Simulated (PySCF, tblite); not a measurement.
# C5H10GeN2: geometry, infrared bands and NMR shifts

What infrared bands and NMR shifts should C5H10GeN2 (`N#C[CH2][Ge@@H]1[CH2]CN[CH2]1`) show?

Programs: tblite 0.8.0 and PySCF 2.14.0, with density-fitted response routines of our own. Each step states its level of theory. These are calculated values for one molecule in the gas phase, unless marked as measured. Atoms count from 0, in the outputs and in this text.

## Step 1: Starting geometry

18 atoms, charge 0, multiplicity 1; geometry from: force field or distance geometry start.

Bonds of the start (Å): N0–C1 1.13, C1–C2 1.45, C2–Ge3 1.90, Ge3–C4 1.95, C4–C5 1.53, C5–N6 1.39, N6–C7 1.42, C7–Ge3 1.97, C2–H8 1.12, C2–H9 1.11, Ge3–H10 1.55, C4–H11 1.11, C4–H12 1.10, C5–H13 1.09, C5–H14 1.11, N6–H15 1.03, C7–H16 1.12, C7–H17 1.11.

## Step 2: Geometry optimisation with GFN2-xTB

The job: settings as JSON, then the geometry in Å.

```
{"job": {"kind": "relax", "xc": "GFN2-xTB", "basis": "xTB"}, "charge": 0, "multiplicity": 1}
N      2.597000     2.356100     0.532700
C      2.442800     1.252900     0.322300
C      2.283600    -0.168200     0.075400
Ge     0.514800    -0.710000    -0.341600
C     -0.612000     0.648900    -1.165100
C     -1.908600     0.134600    -0.544400
N     -1.741700    -0.020100     0.830900
C     -0.666300    -0.850600     1.226100
H      2.679500    -0.754200     0.939000
H      2.941100    -0.438800    -0.780800
H      0.416000    -2.004400    -1.189900
H     -0.624700     0.560800    -2.266900
H     -0.378500     1.661300    -0.794700
H     -2.767100     0.752400    -0.817300
H     -2.074800    -0.852500    -1.022800
H     -2.055600     0.708000     1.487200
H     -0.139600    -0.355900     2.075300
H     -0.914700    -1.914100     1.422900
```

On the command line:

```bash
$ OMP_NUM_THREADS=1 python probes_run.py task.json out
```

One launch serves the whole session: the jobs run in the order shown.

Standard output:

```text
step      E/eV     max force
  0    -638.84596    2.735
  1    -638.99431    4.427
  2    -639.08624    3.384
  3    -639.20943    0.961
  4    -639.27807    0.746
  5    -639.35585    0.828
  6    -639.37757    0.460
  7    -639.41036    0.517
  8    -639.43232    0.666
  9    -639.46694    0.446
 10    -639.48230    0.311
 11    -639.49248    0.262
 12    -639.49937    0.210
 13    -639.50498    0.200
 14    -639.51035    0.171
 15    -639.51458    0.151
 16    -639.51776    0.134
 17    -639.52077    0.161
 18    -639.52403    0.148
 19    -639.52730    0.161
 20    -639.53022    0.162
 21    -639.53286    0.137
 22    -639.53584    0.148
 23    -639.53955    0.146
 24    -639.54362    0.178
 25    -639.54761    0.155
 26    -639.55186    0.194
 27    -639.55750    0.217
 28    -639.56633    0.269
 29    -639.57674    0.349
 30    -639.58548    0.282
 31    -639.59040    0.181
 32    -639.59387    0.156
 33    -639.59637    0.134
 34    -639.59983    0.109
 35    -639.60162    0.110
 36    -639.60351    0.132
 37    -639.60513    0.127
 38    -639.60700    0.095
 39    -639.60915    0.114
 40    -639.61144    0.119
 41    -639.61340    0.100
 42    -639.61494    0.094
 43    -639.61628    0.088
 44    -639.61777    0.086
 45    -639.61928    0.082
 46    -639.62059    0.091
 47    -639.62190    0.111
 48    -639.62361    0.122
 49    -639.62594    0.116
 50    -639.62833    0.116
 51    -639.63096    0.151
 52    -639.63395    0.192
 53    -639.63759    0.194
 54    -639.64101    0.136
 55    -639.64298    0.081
 56    -639.64391    0.074
 57    -639.64462    0.098
 58    -639.64544    0.075
 59    -639.64627    0.058
 60    -639.64676    0.062
 61    -639.64748    0.073
 62    -639.64836    0.082
 63    -639.64935    0.070
 64    -639.65019    0.076
 65    -639.65106    0.076
 66    -639.65227    0.081
 67    -639.65377    0.101
 68    -639.65502    0.150
 69    -639.65619    0.099
 70    -639.65727    0.091
 71    -639.65886    0.085
 72    -639.65975    0.087
 73    -639.66094    0.110
 74    -639.66192    0.089
 75    -639.66311    0.135
 76    -639.66403    0.063
 77    -639.66455    0.085
 78    -639.66476    0.040
 79    -639.66488    0.031
 80    -639.66505    0.028
 81    -639.66521    0.027
 82    -639.66535    0.025
 83    -639.66549    0.028
 84    -639.66567    0.030
 85    -639.66588    0.032
 86    -639.66606    0.030
 87    -639.66619    0.027
 88    -639.66630    0.033
 89    -639.66644    0.037
 90    -639.66662    0.035
 91    -639.66679    0.030
 92    -639.66693    0.029
 93    -639.66704    0.031
 94    -639.66715    0.040
 95    -639.66727    0.041
 96    -639.66741    0.032
 97    -639.66759    0.035
 98    -639.66777    0.029
 99    -639.66793    0.037
100    -639.66807    0.037
101    -639.66824    0.038
102    -639.66845    0.043
103    -639.66865    0.028
104    -639.66881    0.029
105    -639.66893    0.028
106    -639.66904    0.033
107    -639.66916    0.035
108    -639.66926    0.027
109    -639.66935    0.021
110    -639.66941    0.023
111    -639.66948    0.023
112    -639.66955    0.032
113    -639.66960    0.020
114    -639.66964    0.022
115    -639.66967    0.017
116    -639.66971    0.013
117    -639.66975    0.024
118    -639.66981    0.021
119    -639.66989    0.022
120    -639.67000    0.025
121    -639.67014    0.028
122    -639.67030    0.029
123    -639.67048    0.029
124    -639.67068    0.036
125    -639.67086    0.031
126    -639.67098    0.044
127    -639.67103    0.017
128    -639.67108    0.017
129    -639.67114    0.030
130    -639.67119    0.025
131    -639.67124    0.013
132    -639.67127    0.010
```

Along the way: (not every step is listed)

```
step  energy from step 0 (eV)  largest force (eV/Å)
   0                   0.0000                2.7353
   1                  -0.1484                4.4267
   2                  -0.2403                3.3839
   3                  -0.3635                0.9611
   4                  -0.4321                0.7456
   5                  -0.5099                0.8276
   6                  -0.5316                0.4598
   7                  -0.5644                0.5175
   8                  -0.5864                0.6660
  19                  -0.6813                0.1610
  30                  -0.7395                0.2818
  41                  -0.7674                0.0999
  52                  -0.7880                0.1919
  63                  -0.8034                0.0698
  74                  -0.8160                0.0894
  85                  -0.8199                0.0318
  96                  -0.8215                0.0322
 107                  -0.8232                0.0354
 118                  -0.8238                0.0214
 127                  -0.8251                0.0167
 128                  -0.8251                0.0170
 129                  -0.8252                0.0296
 130                  -0.8252                0.0255
 131                  -0.8253                0.0132
 132                  -0.8253                0.0101
```

Close pairs (by a distance rule), those that changed most:

```
  bond  before (Å)  after (Å)  change (Å)
C2–Ge3       1.896      2.026      +0.130
Ge3–C7       1.968      2.027      +0.059
 C5–N6       1.394      1.451      +0.057
Ge3–C4       1.948      1.994      +0.046
C7–H16       1.115      1.087      -0.028
 C2–H8       1.116      1.090      -0.027
 N6–C7       1.415      1.442      +0.026
 C1–C2       1.451      1.425      -0.026
```

The final coordinates are the input of the step that follows.

## Step 3: Infrared spectrum with GFN2-xTB

The job: settings as JSON, then the geometry in Å.

```
{"job": {"kind": "ir", "xc": "GFN2-xTB", "basis": "xTB"}, "charge": 0, "multiplicity": 1}
N      1.753166     2.166233     1.175619
C      2.062454     1.190046     0.663006
C      2.355924    -0.045913     0.017299
Ge     0.576657    -0.940731    -0.356714
C     -0.626770     0.297420    -1.353900
C     -1.886525     0.324838    -0.466198
N     -1.555823     0.249323     0.944165
C     -0.718019    -0.895100     1.201681
H      2.972176    -0.668701     0.664944
H      2.889534     0.137049    -0.915037
H      0.868052    -2.258606    -1.073191
H     -0.868088    -0.020817    -2.364827
H     -0.187540     1.294612    -1.409446
H     -2.476866     1.225985    -0.637483
H     -2.510064    -0.545178    -0.695844
H     -1.069973     1.098876     1.219907
H     -0.247838    -0.808641     2.178436
H     -1.339216    -1.794376     1.195926
```

Standard output:

```text
mode    cm-1     km/mol
  1      45.2      5.18
  2      50.9      2.85
  3     121.7      6.69
  4     125.9      0.86
  5     198.0      4.33
  6     311.3      4.10
  7     331.0      3.57
  8     370.3      2.46
  9     413.1     11.56
 10     467.7     23.46
 11     483.3     57.62
 12     544.9      6.29
 13     590.7     19.28
 14     605.2     35.68
 15     651.9    164.79
 16     692.0    114.76
 17     748.1     24.88
 18     791.9    108.63
 19     868.1    124.69
 20     939.0      8.32
 21     949.5     30.51
 22     988.1     22.21
 23    1006.0      8.15
 24    1045.7      0.28
 25    1082.0      9.49
 26    1094.7     10.64
 27    1111.5     65.70
 28    1155.1     37.19
 29    1195.6     11.65
 30    1217.8      3.39
 31    1270.1      2.77
 32    1306.1     18.18
 33    1391.5      7.14
 34    1402.5     20.55
 35    1445.4      0.36
 36    1452.4      3.11
 37    1482.8      0.26
 38    1808.9    530.53
 39    2389.2    257.12
 40    2930.0     22.97
 41    2939.7     44.44
 42    2964.5     44.54
 43    2971.8     13.26
 44    2977.4      2.67
 45    2986.4     49.86
 46    3001.5     14.81
 47    3007.8     44.09
 48    3343.9      6.11
```

Which atoms move in the most intense modes:

```
cm⁻¹  km/mol                                 atoms
 483    57.6            H10 40 %, N6 14 %, C5 11 %
 652   164.8            H10 46 %, C7 13 %, C2 10 %
 692   114.8             H8 27 %, H9 26 %, C2 20 %
 792   108.6  H16 19 %, H11 17 %, C4 14 %, C7 13 %
 868   124.7                     H15 40 %, N6 32 %
1112    65.7             C2 37 %, H8 30 %, H9 25 %
1809   530.5                              H10 98 %
2389   257.1                      C1 60 %, N0 39 %
```

## Step 4: NMR shieldings: PBE0/pcSseg-1

Same as in step 3 but for these lines:

```diff
@@ -1,2 +1,2 @@
-{"job": {"kind": "ir", "xc": "GFN2-xTB", "basis": "xTB"}, "charge": 0, "multiplicity": 1}
+{"job": {"kind": "nmr", "xc": "PBE0", "basis": "pcSseg-1"}, "charge": 0, "multiplicity": 1}
 N      1.753166     2.166233     1.175619
```

Method: GIAO PBE0/pcSseg-1 NMR shielding, non-relativistic, gas phase.

Standard output:

```text
coarse grid: 68280 points
cycle   1  E = -2382.0369580431  dE =  2.651e-01  |g| = 9.966e-01  |ddm| = 3.965e+00
cycle   2  E = -2381.8303977249  dE =  2.066e-01  |g| = 1.359e+00  |ddm| = 1.682e+00
cycle   3  E = -2382.1222848679  dE = -2.919e-01  |g| = 3.868e-01  |ddm| = 1.291e+00
cycle   4  E = -2382.1529870076  dE = -3.070e-02  |g| = 1.019e-01  |ddm| = 2.905e-01
cycle   5  E = -2382.1547511976  dE = -1.764e-03  |g| = 2.347e-02  |ddm| = 9.058e-02
cycle   6  E = -2382.1548762567  dE = -1.251e-04  |g| = 6.896e-03  |ddm| = 2.856e-02
cycle   7  E = -2382.1548853393  dE = -9.083e-06  |g| = 1.191e-03  |ddm| = 6.772e-03
final grid: 144784 points
cycle   8  E = -2382.1549415848  dE = -5.504e-08  |g| = 1.349e-03  |ddm| = 3.471e-03
cycle   9  E = -2382.1549412692  dE =  3.155e-07  |g| = 1.830e-03  |ddm| = 2.880e-03
cycle  10  E = -2382.1549420016  dE = -7.324e-07  |g| = 1.550e-04  |ddm| = 1.636e-03
cycle  11  E = -2382.1549420069  dE = -5.288e-09  |g| = 7.084e-05  |ddm| = 1.979e-04
cycle  12  E = -2382.1549420079  dE = -9.641e-10  |g| = 1.229e-05  |ddm| = 5.143e-05
converged SCF energy = -2382.1549420079

GIAO shielding tensors (ppm)
atom      isotropic    diamagn.    paramagn.     s11        s22        s33       span
  0 N      -25.081     341.379    -366.460   -201.395   -174.106    300.257    501.652
  1 C       62.263     262.249    -199.986    -58.259    -45.311    290.358    348.617
  2 C      187.867     255.669     -67.802    179.743    185.609    198.250     18.507
  3 Ge    1378.816    2757.674   -1378.858   1238.666   1405.372   1492.412    253.746
  4 C      169.047     252.704     -83.657    146.441    168.832    191.869     45.428
  5 C      133.542     246.987    -113.446     96.992    136.881    166.752     69.761
  6 N      200.609     324.082    -123.473    172.891    189.571    239.363     66.472
  7 C      143.580     249.117    -105.537    109.628    141.432    179.679     70.051
  8 H       30.056      28.977       1.079     24.977     27.153     38.038     13.061
  9 H       30.023      29.285       0.738     25.002     27.135     37.932     12.930
 10 H       26.644      30.006      -3.362     20.029     21.034     38.869     18.840
 11 H       30.401      31.666      -1.264     24.792     27.468     38.944     14.152
 12 H       30.624      33.433      -2.809     25.216     28.530     38.124     12.908
 13 H       28.014      29.792      -1.777     21.971     26.731     35.341     13.371
 14 H       29.583      30.738      -1.155     23.278     27.657     37.815     14.536
 15 H       31.302      36.277      -4.974     23.963     29.335     40.608     16.645
 16 H       28.086      31.195      -3.109     23.754     26.604     33.901     10.147
 17 H       29.237      30.472      -1.236     22.288     27.201     38.221     15.934
```

Wall time 69 s (1 thread of Arm Neoverse N1, shared host); peak memory 0.88 GiB.

The references, computed at this level on geometries of the same kind, shield at (ppm): 1H TMS 31.72, 13C TMS 186.9, 15N NH3 267.7, 73Ge GeMe4 1331. Their shielding less the atom's gives the shift. The references are single molecules in the gas phase, so shifts against H2O, NH3, PH3, H3PO4 or CFCl3 are not on the usual liquid scales and can be off by tens of ppm.

```
atoms                                                  environment  σ (ppm)  δ (ppm)
   C1                                               nitrile carbon     62.3    124.7
   C5                                          sp3 CH2 bonded to N    133.5     53.4
   C7                                   sp3 CH2 bonded to Ge and N    143.6     43.3
   C4                                         sp3 CH2 bonded to Ge    169.0     17.9
   C2                         sp3 CH2 bonded to Ge, α to a nitrile    187.9     -0.9
  H10  hydrogen on a germanium bonded to 3 C, in a 5-membered ring    26.64     5.07
  H13                           hydrogen on an sp3 CH2 bonded to N    28.01     3.70
  H16                    hydrogen on an sp3 CH2 bonded to Ge and N    28.09     3.63
  H17                    hydrogen on an sp3 CH2 bonded to Ge and N    29.24     2.48
  H14                           hydrogen on an sp3 CH2 bonded to N    29.58     2.13
   H9          hydrogen on an sp3 CH2 bonded to Ge, α to a nitrile    30.02     1.69
   H8          hydrogen on an sp3 CH2 bonded to Ge, α to a nitrile    30.06     1.66
  H11                          hydrogen on an sp3 CH2 bonded to Ge    30.40     1.32
  H12                          hydrogen on an sp3 CH2 bonded to Ge    30.62     1.09
  H15                                hydrogen on an amine nitrogen    31.30     0.41
   N0                                             nitrile nitrogen    -25.1    292.8
   N6                                               amine nitrogen    200.6     67.1
  Ge3             germanium bonded to 3 C, H, in a 5-membered ring     1379      -48
```

The run also stored atomic charges by several schemes (e):

```
atoms  Mulliken    IAO  Hirshfeld  ESP fit
   N0     -0.27  -0.28      -0.24    -0.53
   C1      0.06   0.14       0.08     0.51
   C2     -0.44  -0.54      -0.13    -0.69
  Ge3      0.47   0.70       0.36     0.47
   C4     -0.47  -0.52      -0.16    -0.27
   C5     -0.03  -0.15      -0.03     0.09
   N6     -0.45  -0.39      -0.17    -0.67
   C7     -0.25  -0.37      -0.10    -0.33
```

Mayer bond orders: N0–C1 3.00, C1–C2 1.03, C2–Ge3 0.86, Ge3–C4 0.99, C4–C5 0.98, C5–N6 1.00, N6–C7 0.99, C7–Ge3 0.96.

Ring of atoms Ge3, C4, C5, N6, C7: NICS(0) -5.8, NICS(1) -4.3, NICS(1)zz -6.1 ppm (means of both faces).

## Step 5: Results

```
                                 quantity                                                           value
strongest single infrared mode (GFN2-xTB)                                           1809 cm⁻¹, 531 km/mol
             zero-point energy (GFN2-xTB)                                                   87.6 kcal/mol
   13C shifts against TMS (PBE0/pcSseg-1)                               124.7, 53.4, 43.3, 17.9, -0.9 ppm
    1H shifts against TMS (PBE0/pcSseg-1)  5.07, 3.70, 3.63, 2.48, 2.13, 1.69, 1.66, 1.32, 1.09, 0.41 ppm
   15N shifts against NH3 (PBE0/pcSseg-1)                                                 292.8, 67.1 ppm
73Ge shifts against GeMe4 (PBE0/pcSseg-1)                                                         -48 ppm
```

**Reading.** The optimisation took 132 steps and gained 0.825 eV; among the close pairs (by a distance rule), C2–Ge3 changed most, from 1.896 to 2.026 Å. No mode is imaginary among the 48: a minimum at this level. The strongest single mode, at 1809 cm⁻¹, moves mainly H10. Unscaled tight-binding wavenumbers are off by several per cent, some by more. Its intensities can rank the bands wrongly. The most deshielded carbon is C1 (nitrile carbon), at 124.7 ppm: typical of a nitrile. At PBE0/pcSseg-1: The largest span, 502 ppm, is at N0, where the paramagnetic term is -366 ppm. Spin-orbit coupling is left out, which matters for shieldings and couplings at and beside the heavy atoms.
